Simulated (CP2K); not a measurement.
**SnSiH3ClF (SMILES [F][Sn]([SiH3])[Cl]) at GFN2-xTB**

Aim: the vertical ionisation energy of SnSiH3ClF at GFN2-xTB, from 2 runs. 

The calculation is run with CP2K 2026.2.

4 further runs of the same task are left out: 1 that didn't finish, 3 set aside as unsound or not needed.

## 1. The system as given

SnSiH3ClF has 7 atoms, charge 0, and is taken as a doublet. As SMILES, `[F][Sn]([SiH3])[Cl]`. The shape comes from GFN2-xTB, which is rough for such elements, and wasn't checked as a minimum.

Bond lengths: F1–Sn2 2.097 Å, Sn2–Si3 2.894 Å, Sn2–Cl4 2.397 Å, Si3–H5 1.456 Å, Si3–H6 1.466 Å, Si3–H7 1.469 Å. Angles: F1–Sn2–Si3 80.3°, F1–Sn2–Cl4 100.8°, Si3–Sn2–Cl4 93.0°, Sn2–Si3–H5 109.3°, Sn2–Si3–H6 106.4°, Sn2–Si3–H7 104.4°, H5–Si3–H6 113.1°, H5–Si3–H7 112.7°, H6–Si3–H7 110.4°.

## 2. Energy and gradient at GFN2-xTB

Input file run.inp:

```
&GLOBAL
 PROJECT run
 RUN_TYPE ENERGY_FORCE
 PRINT_LEVEL MEDIUM
&END
&FORCE_EVAL
 METHOD QS
 &DFT
  MULTIPLICITY 2
  UKS T
  &QS
   METHOD XTB
   EPS_DEFAULT 1.0E-10
   &XTB
    GFN_TYPE TBLITE
    &TBLITE
     METHOD GFN2
    &END
    CHECK_ATOMIC_CHARGES F
   &END
  &END
  &POISSON
   PERIODIC NONE
   POISSON_SOLVER ANALYTIC
  &END
  &SCF
   SCF_GUESS ATOMIC
   EPS_SCF 1.0E-07
   MAX_SCF 150
   ADDED_MOS 4
   &DIAGONALIZATION
    ALGORITHM STANDARD
   &END
   &MIXING
    METHOD DIRECT_P_MIXING
    ALPHA 0.4
   &END
  &END
  &PRINT
   &MOMENTS
    PERIODIC F
    REFERENCE COM
    MAX_MOMENT 1
   &END
   &MO ON
    ENERGIES T
    OCCUPATION_NUMBERS T
    NDIGITS 6
    &EACH
     QS_SCF 0
    &END
    ADD_LAST NUMERIC
   &END
   &HIRSHFELD OFF
   &END
  &END
 &END
 &SUBSYS
  &CELL
   ABC 11.6 12.4 11.1
   PERIODIC NONE
  &END
  &COORD
   F      6.184040     3.980670     6.410925
   Sn     4.561640     5.305630     6.308125
   Si     6.736430     7.158460     5.844055
   Cl     4.015650     5.169850     3.977655
   H      7.584350     6.645980     4.776545
   H      7.441350     7.296060     7.122345
   H      6.072180     8.419330     5.486275
  &END
 &END
 &PRINT
  &FORCES ON
  &END
 &END
&END
```

Command:

```bash
$ OMP_NUM_THREADS=1 cp2k.psmp -i run.inp -o run.out
```

The program printed:

```text
CP2K| version string:                                       CP2K version 2026.2
[...]
 GLOBAL| Method name                                                        CP2K
[...]
 GLOBAL| Run type                                                   ENERGY_FORCE
[...]
                             - Atoms:                                          7
[...]
                             - Spherical basis functions:                     34
[...]
 Number of electrons:                                                         13
[...]
  *** SCF run converged in    31 steps ***
[...]
  Fermi energy:                                                -0.34322521374706
[...]
 TB_DIPOLE| Moment [Debye]          0.83851010       5.57428480       2.76460166
 TB_DIPOLE| Derivative [a.u.]       0.00000000       0.00000000       0.00000000
[...]
 ENERGY| Total FORCE_EVAL ( QS ) energy [hartree]            -14.750954530723073
 FORCES| Atomic forces [hartree/bohr]
 FORCES|   Atom     x               y               z               |f|
 FORCES|      1 -1.65355641E-04  1.55728019E-04  3.39605806E-07   2.27142729E-04
 FORCES|      2 -7.12425634E-04 -8.19975343E-04  1.65031455E-04   1.09870161E-03
 FORCES|      3  1.55757680E-03  1.45333775E-03 -3.63183873E-04   2.16105036E-03
 FORCES|      4 -2.32382673E-05 -3.28661584E-05  3.41930333E-05   5.28144389E-05
 FORCES|      5 -2.08209862E-04 -1.27040034E-04  6.26336067E-05   2.51820344E-04
 FORCES|      6 -3.22965887E-04 -2.19868356E-04 -4.42597380E-05   3.93202216E-04
 FORCES|      7 -1.25381513E-04 -4.09315878E-04  1.45245910E-04   4.52057945E-04
 FORCES| Sum    -1.10588622E-17  6.47810798E-17 -1.19262239E-17
 FORCES| Total atomic force                                       6.67916278E-17
[...]
```

Run time: 0.92 s. Hardware: 1 thread of AMD EPYC 9R45 (Zen 5), shared host; peak memory 0.19 GiB.

## 3. The singlet cation at the same level

Input file calc.inp:

```
&GLOBAL
 PROJECT calc
 RUN_TYPE ENERGY_FORCE
 PRINT_LEVEL MEDIUM
&END GLOBAL
&FORCE_EVAL
 METHOD QUICKSTEP
 &DFT
  CHARGE 1
  MULTIPLICITY 1
  ! Quickstep
  &QS
   METHOD XTB
   EPS_DEFAULT 1.0E-10
   &XTB
    GFN_TYPE TBLITE
    &TBLITE
     METHOD GFN2
    &END TBLITE
    CHECK_ATOMIC_CHARGES F
   &END XTB
  &END QS
  &POISSON
   PERIODIC NONE
   POISSON_SOLVER ANALYTIC
  &END POISSON
  ! SCF settings
  &SCF
   SCF_GUESS ATOMIC
   EPS_SCF 1.0E-07
   MAX_SCF 150
   ADDED_MOS 2
   &DIAGONALIZATION
    ALGORITHM STANDARD
   &END DIAGONALIZATION
   &MIXING
    METHOD DIRECT_P_MIXING
    ALPHA 0.4
   &END MIXING
   &SMEAR ON
    METHOD FERMI_DIRAC
    ELECTRONIC_TEMPERATURE [K] 300
   &END SMEAR
  &END SCF
  &PRINT
   &MOMENTS
    PERIODIC F
    REFERENCE COM
    MAX_MOMENT 1
   &END MOMENTS
   &MO ON
    ENERGIES T
    OCCUPATION_NUMBERS T
    NDIGITS 6
    &EACH
     QS_SCF 0
    &END EACH
    ADD_LAST NUMERIC
   &END MO
   &HIRSHFELD OFF
   &END HIRSHFELD
  &END PRINT
 &END DFT
 &SUBSYS
  &CELL
   ABC [angstrom] 11.6 12.4 11.1
   PERIODIC NONE
  &END CELL
  &COORD
   F      6.184040     3.980670     6.410925
   Sn     4.561640     5.305630     6.308125
   Si     6.736430     7.158460     5.844055
   Cl     4.015650     5.169850     3.977655
   H      7.584350     6.645980     4.776545
   H      7.441350     7.296060     7.122345
   H      6.072180     8.419330     5.486275
  &END COORD
 &END SUBSYS
 ! extra output
 &PRINT
  &FORCES ON
  &END FORCES
 &END PRINT
&END FORCE_EVAL
```

Command:

```bash
$ OMP_NUM_THREADS=1 cp2k.psmp -i calc.inp -o calc.out
```

The program printed:

```text
CP2K| version string:                                       CP2K version 2026.2
[...]
 GLOBAL| Method name                                                        CP2K
[...]
 GLOBAL| Run type                                                   ENERGY_FORCE
[...]
                             - Atoms:                                          7
[...]
                             - Spherical basis functions:                     34
[...]
 Number of electrons:                                                         24
[...]
  *** SCF run converged in    44 steps ***
[...]
  Fermi energy:                                                -0.56759180246211
[...]
 TB_DIPOLE| Moment [Debye]          5.58183620      10.02254086       1.16730230
 TB_DIPOLE| Derivative [a.u.]       0.00000000       0.00000000       0.00000000
[...]
 ENERGY| Total FORCE_EVAL ( QS ) energy [hartree]            -14.299308549932499
 FORCES| Atomic forces [hartree/bohr]
 FORCES|   Atom     x               y               z               |f|
 FORCES|      1 -2.39794367E-03  9.32855518E-03 -8.72085437E-04   9.67122581E-03
 FORCES|      2 -6.36248078E-03 -9.58125386E-03 -5.61649001E-03   1.27994745E-02
 FORCES|      3  2.42962301E-02  1.75453207E-02 -6.08431664E-03   3.05804510E-02
 FORCES|      4  2.12679790E-03  1.15723658E-03  8.25298766E-03   8.60082967E-03
 FORCES|      5 -1.87308886E-03 -9.43830192E-03 -4.76108990E-03   1.07358270E-02
 FORCES|      6 -4.22222332E-03 -6.97148646E-03  8.97380765E-03   1.21226242E-02
 FORCES|      7 -1.15672913E-02 -2.04007022E-03  1.07186677E-04   1.17463017E-02
 FORCES| Sum     1.56125113E-17  2.73218947E-17  3.38813179E-17
 FORCES| Total atomic force                                       4.62404600E-17
[...]
```

Wall time 0.9 s (1 thread of AMD EPYC 9R45 (Zen 5), shared host); peak memory 0.19 GiB.

## 4. Outcome

At GFN2-xTB:

| quantity | value |
| --- | --- |
| doublet SnSiH3ClF: total energy | -14.75095 Eh |
| doublet SnSiH3ClF: dipole moment (from atomic charges alone) | 6.28 D |
| doublet SnSiH3ClF: HOMO energy (highest over α and β) | -9.54 eV |
| doublet SnSiH3ClF: LUMO energy (lowest over α and β) | -9.14 eV |
| doublet SnSiH3ClF: largest force on an atom | 0.111 eV/Å |
| singlet cation: total energy | -14.29931 Eh |
| singlet cation: HOMO energy | -15.85 eV |
| singlet cation: LUMO energy | -15.04 eV |
| singlet cation: HOMO–LUMO gap | 0.82 eV |
| singlet cation: largest force on an atom | 1.573 eV/Å |
| vertical ionisation energy (to the singlet cation) | 12.290 eV |

Removing an electron at fixed nuclei costs 12.29 eV (283 kcal/mol). Only the singlet of the ionised species was computed; a triplet could lie lower. No empirical shift is applied, and without it xTB methods put this difference several eV too high. The dipole (doublet SnSiH3ClF) comes from point charges on the atoms alone, without atomic dipoles, so it is partial.
